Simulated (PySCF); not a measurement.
# C₂H₆Cd: NMR shieldings

Wanted: NMR shieldings for C₂H₆Cd (`[CH3][Cd][CH3]`).

Programs: PySCF 2.14.0, with routines of our own; each step states its level. All values are computed. Atoms count from 0.

4 further runs of the same task are left out: 4 for a known fault of the program.

## 1. The system as given

9 atoms, charge 0, multiplicity 1; geometry from: GFN2-xTB.

## 2. Optimising the geometry at PBE0-D3(BJ)/def2-SVP

The job: settings as JSON, then the geometry in Å.

```
{"job": {"xc": "PBE0", "basis": "def2-SVP", "d3": "d3bj", "grid": 1, "maxiter": 30, "shake": 0.03, "kind": "geom"}, "charge": 0, "multiplicity": 1}
Cd     0.084430    -0.058740     0.012410
C     -0.019390    -0.027960     2.206140
H     -0.498590     0.894780     2.586890
H      1.105030    -0.103280     2.607170
H     -0.601300    -0.875520     2.547490
C     -0.006640     0.031160    -2.219610
H     -0.989550     0.009830    -2.589170
H      0.554500    -0.851140    -2.620550
H      0.504250     0.911440    -2.556420
```

Run with:

```bash
$ OMP_NUM_THREADS=1 python heavy_run.py task.json out
```

The driver reads the jobs from task.json and runs them one after another.

What it wrote:

```text
step   0  E = -247.35142527  max force = 0.048887
step   1  E = -247.36326838  max force = 0.005068
step   2  E = -247.36379193  max force = 0.003231
step   3  E = -247.36391511  max force = 0.000419
step   4  E = -247.36391957  max force = 0.000243
optimisation converged
```

Wall time 14 s (1 thread of Arm Neoverse V2, shared host); peak memory 0.35 GiB.

Relaxation path:

| step | energy from step 0 (eV) | largest force component (eV/Å) |
| --- | --- | --- |
| 0 | 0.0000 | 2.5139 |
| 1 | -0.3223 | 0.2606 |
| 2 | -0.3365 | 0.1661 |
| 3 | -0.3399 | 0.0215 |
| 4 | -0.3400 | 0.0125 |

Distances of close pairs at the start and the end, largest changes first:

| bond | before (Å) | after (Å) | change (Å) |
| --- | --- | --- | --- |
| Cd0–C5 | 2.236 | 2.115 | -0.120 |
| C1–H3 | 1.196 | 1.101 | -0.095 |
| Cd0–C1 | 2.196 | 2.115 | -0.082 |
| C5–H6 | 1.050 | 1.101 | +0.051 |
| C5–H8 | 1.072 | 1.101 | +0.029 |
| C5–H7 | 1.120 | 1.101 | -0.019 |
| C1–H4 | 1.083 | 1.101 | +0.018 |
| C1–H2 | 1.107 | 1.101 | -0.006 |

The next job starts from the end point, and lists it.

| at the end point | value |
| --- | --- |
| point group (found at 0.08 Å tolerance) | D3 |
| rotational constants (GHz, main isotopes) | 79.049, 3.400, 3.400 |
| dipole moment (D) | 0.00 |

## 3. NMR shieldings: PBE/pcSseg-1 Cd:us-x2c-TZVPall-2c, spin–orbit

The job: settings as JSON, then the geometry in Å.

```
{"job": {"xc": "PBE", "basis": {"default": "pcSseg-1", "Cd": "us-x2c-TZVPall-2c"}, "rel": "so", "kind": "hnmr"}, "charge": 0, "multiplicity": 1}
Cd     0.023513    -0.015394    -0.002593
C      0.006080    -0.033083     2.112071
H     -0.455645     0.886223     2.505318
H      1.026359    -0.100681     2.520136
H     -0.568918    -0.890850     2.494688
C      0.026152     0.015459    -2.117767
H     -1.002525     0.001205    -2.510874
H      0.558166    -0.856307    -2.529462
H      0.519559     0.923998    -2.497167
```

Method: PBE/pcSseg-1 Cd:us-x2c-TZVPall-2c GIAO NMR shielding, X2C with spin-orbit coupling, screened-nuclear two-electron part, Gaussian nuclei, gas phase.

What it wrote:

```text
spin-free SCF
coarse grid: 33400 points
cycle   1  E = -5673.1240081443  dE = -2.292e-01  |g| = 8.157e-01  |ddm| = 1.002e+01
cycle   2  E = -5672.8204737815  dE =  3.035e-01  |g| = 1.447e+00  |ddm| = 2.161e+00
cycle   3  E = -5673.2723258872  dE = -4.519e-01  |g| = 8.521e-02  |ddm| = 1.385e+00
cycle   4  E = -5673.2724222467  dE = -9.636e-05  |g| = 5.845e-02  |ddm| = 8.821e-02
cycle   5  E = -5673.2730342219  dE = -6.120e-04  |g| = 1.187e-02  |ddm| = 5.025e-02
cycle   6  E = -5673.2730544964  dE = -2.027e-05  |g| = 3.841e-04  |ddm| = 1.188e-02
cycle   7  E = -5673.2730545143  dE = -1.789e-08  |g| = 2.005e-04  |ddm| = 4.809e-04
final grid: 69056 points
cycle   8  E = -5673.2711390151  dE = -1.055e-06  |g| = 2.262e-03  |ddm| = 1.449e-03
cycle   9  E = -5673.2711388997  dE =  1.155e-07  |g| = 7.344e-04  |ddm| = 1.090e-03
cycle  10  E = -5673.2711385399  dE =  3.598e-07  |g| = 1.353e-03  |ddm| = 2.097e-03
cycle  11  E = -5673.2711390457  dE = -5.058e-07  |g| = 6.852e-05  |ddm| = 1.378e-03
cycle  12  E = -5673.2711390465  dE = -8.049e-10  |g| = 6.669e-06  |ddm| = 6.604e-05
converged SCF energy = -5673.2711390465
two-component SCF
cycle   1  E = -5672.7685290639  dE = -5.673e+03  |FDS-SDF| = 3.753e+01
cycle   2  E = -5673.9057778326  dE = -1.137e+00  |FDS-SDF| = 5.340e-02
cycle   3  E = -5673.9057808235  dE = -2.991e-06  |FDS-SDF| = 8.916e-03
cycle   4  E = -5673.9057797468  dE =  1.077e-06  |FDS-SDF| = 6.115e-03
cycle   5  E = -5673.9057818015  dE = -2.055e-06  |FDS-SDF| = 1.894e-03
cycle   6  E = -5673.9057822235  dE = -4.220e-07  |FDS-SDF| = 8.734e-05
cycle   7  E = -5673.9057822253  dE = -1.803e-09  |FDS-SDF| = 3.794e-05
converged, E = -5673.9057822253

Field gradients (au) and densities at the nuclei (bohr^-3)
atom        Vxx        Vyy        Vzz        centre      nuclear mean
  0 Cd     2.7675     2.7685    -5.5360     143470.191     142813.134
  1 C      0.0159     0.0170    -0.0329        114.370        114.370
  2 H     -0.1454    -0.1580     0.3034          0.373          0.373
  3 H     -0.1457    -0.1584     0.3041          0.373          0.373
  4 H     -0.1454    -0.1581     0.3035          0.373          0.373
  5 C      0.0161     0.0167    -0.0328        114.370        114.370
  6 H     -0.1454    -0.1580     0.3034          0.373          0.373
  7 H     -0.1456    -0.1582     0.3038          0.373          0.373
  8 H     -0.1454    -0.1580     0.3035          0.373          0.373
without picture change
  0 Cd                          -6.2106                    280335.704

Core orbital energies (eV)
atom   shell        mean    spread
  0 Cd 1s       -26477.479   0.000
  0 Cd 2s        -3931.637   0.000
  0 Cd 3s         -733.262   0.000
  0 Cd 4s         -106.274   0.000
  0 Cd 2p1/2     -3659.518   0.000
  0 Cd 2p3/2     -3468.313   0.030
  0 Cd 3p1/2      -624.479   0.000
  0 Cd 3p3/2      -590.221   0.118
  0 Cd 4p1/2       -71.434   0.000
  0 Cd 4p3/2       -65.615   0.075
  0 Cd 3d3/2      -397.762   0.111
  0 Cd 3d5/2      -390.924   0.145

Shielding tensors (ppm)
atom      isotropic    diamagn.    paramagn.     s11        s22        s33       span
  0 Cd     3679.04     4502.45     -823.41    2670.47    2670.82    5695.82    3025.35
  1 C       180.05      248.07      -68.03     169.56     169.58     201.00      31.44
  2 H        31.32       28.84        2.48      25.32      28.59      40.04      14.71
  3 H        31.31       28.78        2.53      25.33      28.54      40.06      14.72
  4 H        31.31       28.81        2.51      25.33      28.56      40.04      14.72
  5 C       180.01      248.07      -68.06     169.49     169.55     200.97      31.48
  6 H        31.31       28.84        2.48      25.33      28.58      40.03      14.71
  7 H        31.31       28.77        2.53      25.33      28.54      40.05      14.72
  8 H        31.31       28.81        2.50      25.33      28.57      40.04      14.71
```

Run time: 30 s. Hardware: 1 thread of Arm Neoverse V2, shared host; peak memory 0.97 GiB.

Key values:

| quantity | value |
| --- | --- |
| energy from spin-orbit coupling | -0.6346 Eh |

Orbitals, density, ELF and potential are computed afterwards from the orbital file.

Frontier orbitals at PBE/us-x2c-TZVPall-2c+pcSseg-1, with the share of their density that lies nearest to each atom:

| orbital | energy (eV) | lies on |
| --- | --- | --- |
| HOMO | -5.84 | C1, C5 about 30 % each; Cd0 11 % |
| LUMO | -0.79 | Cd0 61 %; 4 H atoms about 7 % each |

ELF in a plane through or near 5 of the atoms.

Ten even steps from ' ' (0.00) to '@' (1.00):
```
                                                        
                                                        
                                                        
                                        ::..            
                                    ..==####==          
                    ..............  ==%%@@@@@@--        
            ........::::::......::..**@@@@@@@@++..      
          ..--========::::----::::==##@@@@@@@@==..      
        ..--****==****::==####==::**##**%%%%**::        
        ..--**--::==##::**--==**::##==--==**--..        
        ..--**--====##::++==++**::##==----**--..        
        ..**%%%%**##**::==**##==::****==****--..        
      ..==@@@@@@@@##--::::----::::======++==::          
      ..++@@@@@@@@**..........::::......::::..          
        --@@@@@@@@++  ............                      
          ==%%%%==..                                    
            ::::                                        
                                                        
                                                        
                                                        
```
The map spans 10.2 Å across and 7.3 Å up, centred on the molecule. Atoms in the plane (x, y in Å): Cd0 (0.0, 0.0), C1 (-2.1, 0.0), H2 (-2.5, -1.0), C5 (2.1, 0.0), H7 (2.5, 1.0).

log10 of the density (e/Å³) in the same plane.

Ten even steps from ' ' (-4.0) to '@' (2.1):
```
                                                        
                                                        
                        ......................          
          ............::::::::::::::::::::::::....      
      ....::::::::::::::::----::::::----------::..      
    ....::--------------========----====++====--::..    
    ..::----========================++++**++==--::..    
  ..::----==++++++++++++++****++++++++******++==--::..  
  ..::--==++************##%%%%##************++==--::..  
  ..::--==++****%%##****##@@@@##****##%%##**++==--::..  
  ..::--==++****%%##****##@@@@##****##%%##**++==--::..  
  ..::--==++************##%%%%##************++==--::..  
  ..::--==++**##**++++++++****++++++++++++++==----::..  
    ..::--==++**++++========================----::..    
    ..::--====++====------====----------------::....    
      ..::----------::::::::::::::::::::::::::....      
      ....::::::::::::::::::::::::............          
          ......................                        
                                                        
                                                        
```
The map spans 10.2 Å across and 7.3 Å up, centred on the molecule. Atoms in the plane (x, y in Å): Cd0 (0.0, 0.0), C1 (-2.1, 0.0), H2 (-2.5, -1.0), C5 (2.1, 0.0), H7 (2.5, 1.0).

On the surface of density 0.002 e/bohr³ the electrostatic potential runs from -0.49 to 1.10 V.

## 4. NMR shieldings: PBE/pcSseg-1 Cd:us-x2c-TZVPall-2c, spin-free

Settings changed since step 3:

```diff
@@ -1,2 +1,2 @@
-{"job": {"xc": "PBE", "basis": {"default": "pcSseg-1", "Cd": "us-x2c-TZVPall-2c"}, "rel": "so", "kind": "hnmr"}, "charge": 0, "multiplicity": 1}
+{"job": {"xc": "PBE", "basis": {"default": "pcSseg-1", "Cd": "us-x2c-TZVPall-2c"}, "rel": "sf", "kind": "hnmr"}, "charge": 0, "multiplicity": 1}
 Cd     0.023513    -0.015394    -0.002593
```

Level: PBE/pcSseg-1 Cd:us-x2c-TZVPall-2c GIAO NMR shielding, spin-free X2C, Gaussian nuclei, gas phase.

What it wrote:

```text
spin-free SCF
coarse grid: 33400 points
cycle   1  E = -5673.1240081443  dE = -2.292e-01  |g| = 8.157e-01  |ddm| = 1.002e+01
cycle   2  E = -5672.8204737815  dE =  3.035e-01  |g| = 1.447e+00  |ddm| = 2.161e+00
cycle   3  E = -5673.2723258872  dE = -4.519e-01  |g| = 8.521e-02  |ddm| = 1.385e+00
cycle   4  E = -5673.2724222467  dE = -9.636e-05  |g| = 5.845e-02  |ddm| = 8.821e-02
cycle   5  E = -5673.2730342219  dE = -6.120e-04  |g| = 1.187e-02  |ddm| = 5.025e-02
cycle   6  E = -5673.2730544964  dE = -2.027e-05  |g| = 3.841e-04  |ddm| = 1.188e-02
cycle   7  E = -5673.2730545143  dE = -1.789e-08  |g| = 2.005e-04  |ddm| = 4.809e-04
final grid: 69056 points
cycle   8  E = -5673.2711390151  dE = -1.055e-06  |g| = 2.262e-03  |ddm| = 1.449e-03
cycle   9  E = -5673.2711388997  dE =  1.155e-07  |g| = 7.344e-04  |ddm| = 1.090e-03
cycle  10  E = -5673.2711385399  dE =  3.598e-07  |g| = 1.353e-03  |ddm| = 2.097e-03
cycle  11  E = -5673.2711390457  dE = -5.058e-07  |g| = 6.852e-05  |ddm| = 1.378e-03
cycle  12  E = -5673.2711390465  dE = -8.049e-10  |g| = 6.669e-06  |ddm| = 6.604e-05
converged SCF energy = -5673.2711390465
check of the scalar solution
cycle   1  E = -5673.2711390466  dE = -5.673e+03  |FDS-SDF| = 3.470e+00
cycle   2  E = -5673.2717841707  dE = -6.451e-04  |FDS-SDF| = 2.437e-03
cycle   3  E = -5673.2717841708  dE = -9.277e-11  |FDS-SDF| = 5.448e-05
converged, E = -5673.2717841708

Field gradients (au) and densities at the nuclei (bohr^-3)
atom        Vxx        Vyy        Vzz        centre      nuclear mean
  0 Cd     2.7598     2.7608    -5.5207     143398.831     142741.779
  1 C      0.0162     0.0173    -0.0335        114.371        114.370
  2 H     -0.1454    -0.1580     0.3034          0.373          0.373
  3 H     -0.1457    -0.1585     0.3042          0.373          0.373
  4 H     -0.1454    -0.1581     0.3036          0.373          0.373
  5 C      0.0164     0.0170    -0.0334        114.370        114.370
  6 H     -0.1454    -0.1580     0.3034          0.373          0.373
  7 H     -0.1455    -0.1583     0.3038          0.373          0.373
  8 H     -0.1454    -0.1581     0.3035          0.373          0.373
without picture change
  0 Cd                          -6.2016                    280344.016

Core orbital energies (eV)
atom   shell        mean    spread
  0 Cd 1s       -26478.711   0.000
  0 Cd 2s        -3931.863   0.000
  0 Cd 3s         -733.306   0.000
  0 Cd 4s         -106.278   0.000
  0 Cd 2p        -3529.963   0.044
  0 Cd 3p         -601.279   0.177
  0 Cd 4p          -67.483   0.115
  0 Cd 3d         -393.671   0.169
  0 Cd 4d          -12.473   0.786

Shielding tensors (ppm)
atom      isotropic    diamagn.    paramagn.     s11        s22        s33       span
  0 Cd     2995.92     4858.52    -1862.60    2040.73    2041.02    4906.02    2865.29
  1 C       188.05      247.54      -59.49     181.79     181.80     200.56      18.77
  2 H        31.38       28.84        2.55      25.53      28.26      40.36      14.83
  3 H        31.38       28.78        2.61      25.55      28.21      40.39      14.84
  4 H        31.38       28.80        2.58      25.54      28.23      40.37      14.83
  5 C       188.01      247.53      -59.52     181.72     181.79     200.53      18.81
  6 H        31.38       28.83        2.55      25.54      28.25      40.36      14.82
  7 H        31.38       28.77        2.61      25.55      28.21      40.38      14.84
  8 H        31.38       28.81        2.57      25.54      28.24      40.37      14.83
```

It took 11 s on 1 thread of Arm Neoverse V2, shared host; peak memory 0.87 GiB.

## 5. Shieldings side by side

| run | Cd0 | C5 | C1 | H3 | H7 | H4 | H8 | time |
| --- | --- | --- | --- | --- | --- | --- | --- | --- |
| step 3, PBE/pcSseg-1 Cd:us-x2c-TZVPall-2c, spin–orbit | 3679.0 | 180.0 | 180.0 | 31.3 | 31.3 | 31.3 | 31.3 | 30 s |
| step 4, PBE/pcSseg-1 Cd:us-x2c-TZVPall-2c, spin-free | 2995.9 | 188.0 | 188.0 | 31.4 | 31.4 | 31.4 | 31.4 | 11 s |

## 6. Results

| quantity | value |
| --- | --- |
| point group | D3 |
| rotational constants (main isotopes) | 79.05, 3.40, 3.40 GHz |
| energy from spin-orbit coupling (step 3, PBE/pcSseg-1 Cd:us-x2c-TZVPall-2c, spin–orbit) | -0.6346 Eh |
| shieldings (step 3, PBE/pcSseg-1 Cd:us-x2c-TZVPall-2c, spin–orbit) | Cd0 3679.0, C1 180.0, C5 180.0 ppm |
| surface potential, least and greatest | -0.49 V and 1.10 V |
| shieldings (step 4, PBE/pcSseg-1 Cd:us-x2c-TZVPall-2c, spin-free) | Cd0 2995.9, C1 188.0, C5 188.0 ppm |

What this shows: The start was shaken at random, so part of the energy gained undoes that. Relaxing lowered the energy by 0.340 eV in 4 steps; the close pair that moved most is Cd0–C5, from 2.236 to 2.115 Å. A contracted two-component basis is stiff near heavy nuclei, so the absolute shieldings of the heavy atoms from it are rough. In step 3, Cd0 has the widest tensor, 3025 ppm. Cd0 moves most between the runs, by 683 ppm; the labels say what changes from run to run.
